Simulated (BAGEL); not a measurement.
# AlHBr (SMILES [AlH][Br]): ROHF/cc-pVTZ (density fitting with qzvpp-jkfit)

What is the energy change on altering one bond length of AlHBr at ROHF/cc-pVTZ (density fitting with qzvpp-jkfit)? 

The calculation is run with BAGEL 1.2.2.

24 further runs of the same task are left out: 6 for a known fault of the program, 18 set aside as unsound or not needed.

**1. Starting point**

AlHBr has 3 atoms, charge 0, and is taken as a doublet. As SMILES, `[AlH][Br]`. The shape is that of a PBE0-D4/def2-TZVP optimisation.

Bond lengths: Al1–Br2 2.275 Å, Al1–H3 1.602 Å. Angles: Br2–Al1–H3 115.7°.

**2. The energy at ROHF/cc-pVTZ (density fitting with qzvpp-jkfit)**

input.json

```json
{ "bagel" : [

{
  "title" : "molecule",
  "basis" : "cc-pvtz.json",
  "df_basis" : "qzvpp-jkfit",
  "angstrom" : true,
  "geometry" : [
    { "atom" : "Al", "xyz" : [   -0.296700,   -0.628000,   -0.239100 ] },
    { "atom" : "Br", "xyz" : [    1.584500,    0.008600,    0.871100 ] },
    { "atom" : "H", "xyz" : [   -1.298900,    0.554600,   -0.645300 ] }
  ]
},
{ "title" : "rohf", "nopen" : 1 },
{ "title" : "print", "file" : "orbitals.molden", "orbitals" : true }

]}
```

The basis set cc-pVTZ is read from a file made from the Basis Set Exchange's data (not shown).

The run is started by

```console
BAGEL_NUM_THREADS=1 BAGEL input.json > input.out
```

Log:

```text
* using 1 threads per process

  ===============================================================
  ===============================================================

  *** Geometry ***

  { "atom" : "Al", "xyz" : [     -0.560682,     -1.186748,     -0.451834 ] },
  { "atom" : "Br", "xyz" : [      2.994271,      0.016252,      1.646140 ] },
  { "atom" : "H", "xyz" : [     -2.454565,      1.048042,     -1.219440 ] },

  Number of auxiliary basis functions:      412

  Since a DF basis is specified, we compute 2- and 3-index integrals:
    o Being stored without compression. Storage requirement is 0.027 GB

  Number of basis functions:       91
  Number of electrons      :       49

    * METHOD: MOLECULE                             0.21

  *** Open-shell HF ***

  === Nuclear Repulsion ===
   115.7241187454

      * DIIS with orbital gradients will be used.

  === ROHF iteration (cc-pvtz.json) ===
      0      -2814.96081651          0.01254019           0.12
      1      -2814.99510182          0.00633756           0.12
      2      -2815.00290454          0.00309059           0.11
      3      -2815.00518957          0.00124032           0.11
      4      -2815.00620734          0.00028606           0.12
      5      -2815.00640536          0.00006057           0.11
      6      -2815.00643386          0.00001340           0.12
      7      -2815.00643646          0.00000433           0.12
      8      -2815.00643725          0.00000095           0.12
      9      -2815.00643745          0.00000034           0.11
     10      -2815.00643745          0.00000013           0.12
     11      -2815.00643745          0.00000005           0.12
     12      -2815.00643745          0.00000002           0.12
     13      -2815.00643745          0.00000001           0.12
    * SCF iteration converged.

    * S^2 (ROHF) is 0.7500

    * Permanent dipole moment:
           (    0.510792,     0.368897,     0.325313) a.u.

    * METHOD: ROHF                                 1.85

    * METHOD: PRINT                                0.02

  ===============================================================
```

It took 2.2 s on 1 thread of Arm Neoverse V1, shared host; peak memory 0.11 GiB.

**3. The distorted shape at the same level**

input.json

```json
{ "bagel" : [

{
  "title" : "molecule",
  "basis" : "cc-pvtz.json",
  "df_basis" : "qzvpp-jkfit",
  "angstrom" : true,
  "geometry" : [
    { "atom" : "Al", "xyz" : [       0.505081,      -1.574105,       0.085869 ] },
    { "atom" : "Br", "xyz" : [       2.386281,      -0.937505,       1.196069 ] },
    { "atom" : "H", "xyz" : [      -1.298900,       0.554600,      -0.645300 ] }
  ]
},

{
  "title" : "rohf",
  "nopen" : 1
},

{
  "title" : "print",
  "file" : "orbitals.molden",
  "orbitals" : true
}

]}
```

The basis set cc-pVTZ is read from a file made from the Basis Set Exchange's data (not shown).

The run is started by

```console
BAGEL_NUM_THREADS=1 BAGEL input.json > input.out
```

Log:

```text
* using 1 threads per process

  ===============================================================
  ===============================================================

  *** Geometry ***

  { "atom" : "Al", "xyz" : [      0.954465,     -2.974627,      0.162269 ] },
  { "atom" : "Br", "xyz" : [      4.509418,     -1.771628,      2.260243 ] },
  { "atom" : "H", "xyz" : [     -2.454565,      1.048042,     -1.219440 ] },

  Number of auxiliary basis functions:      412

  Since a DF basis is specified, we compute 2- and 3-index integrals:
    o Being stored without compression. Storage requirement is 0.027 GB

  Number of basis functions:       91
  Number of electrons      :       49

    * METHOD: MOLECULE                             0.21

  *** Open-shell HF ***

  === Nuclear Repulsion ===
   112.4363327237

      * DIIS with orbital gradients will be used.

  === ROHF iteration (cc-pvtz.json) ===
      0      -2814.87670378          0.01245247           0.12
      1      -2814.91605400          0.00695932           0.11
      2      -2814.93098637          0.00416656           0.11
      3      -2814.93881626          0.00251600           0.11
      4      -2814.94656247          0.00090709           0.11
      5      -2814.94867205          0.00018434           0.11
      6      -2814.94888558          0.00007053           0.11
      7      -2814.94887089          0.00002338           0.11
      8      -2814.94887391          0.00000845           0.11
      9      -2814.94887181          0.00000358           0.11
     10      -2814.94887278          0.00000104           0.11
     11      -2814.94887349          0.00000048           0.11
     12      -2814.94887363          0.00000015           0.11
     13      -2814.94887350          0.00000006           0.11
     14      -2814.94887348          0.00000002           0.11
     15      -2814.94887349          0.00000001           0.11
    * SCF iteration converged.

    * S^2 (ROHF) is 0.7500

    * Permanent dipole moment:
           (    0.510940,     0.121857,     0.295320) a.u.

    * METHOD: ROHF                                 2.03

    * METHOD: PRINT                                0.02

  ===============================================================
```

Wall time 2.4 s (1 thread of Arm Neoverse V1, shared host); peak memory 0.11 GiB.

**4. Outcome**

Level: ROHF/cc-pVTZ (density fitting with qzvpp-jkfit).

| quantity | value |
| --- | --- |
| first shape: total energy | -2815.00644 Eh |
| first shape: dipole moment | 1.80 D |
| first shape: ⟨S²⟩ | 0.750 |
| distorted shape: total energy | -2814.94887 Eh |
| distorted shape: dipole moment | 1.53 D |
| distorted shape: ⟨S²⟩ | 0.750 |
| energy change with the Al1–H3 bond stretched from 1.602 to 2.885 Å | 1.566 eV |

**Reading.** With the Al1–H3 bond stretched from 1.602 to 2.885 Å the energy rises by 1.57 eV (36 kcal/mol). The first shape isn't relaxed at this level, so the change isn't measured from a minimum.
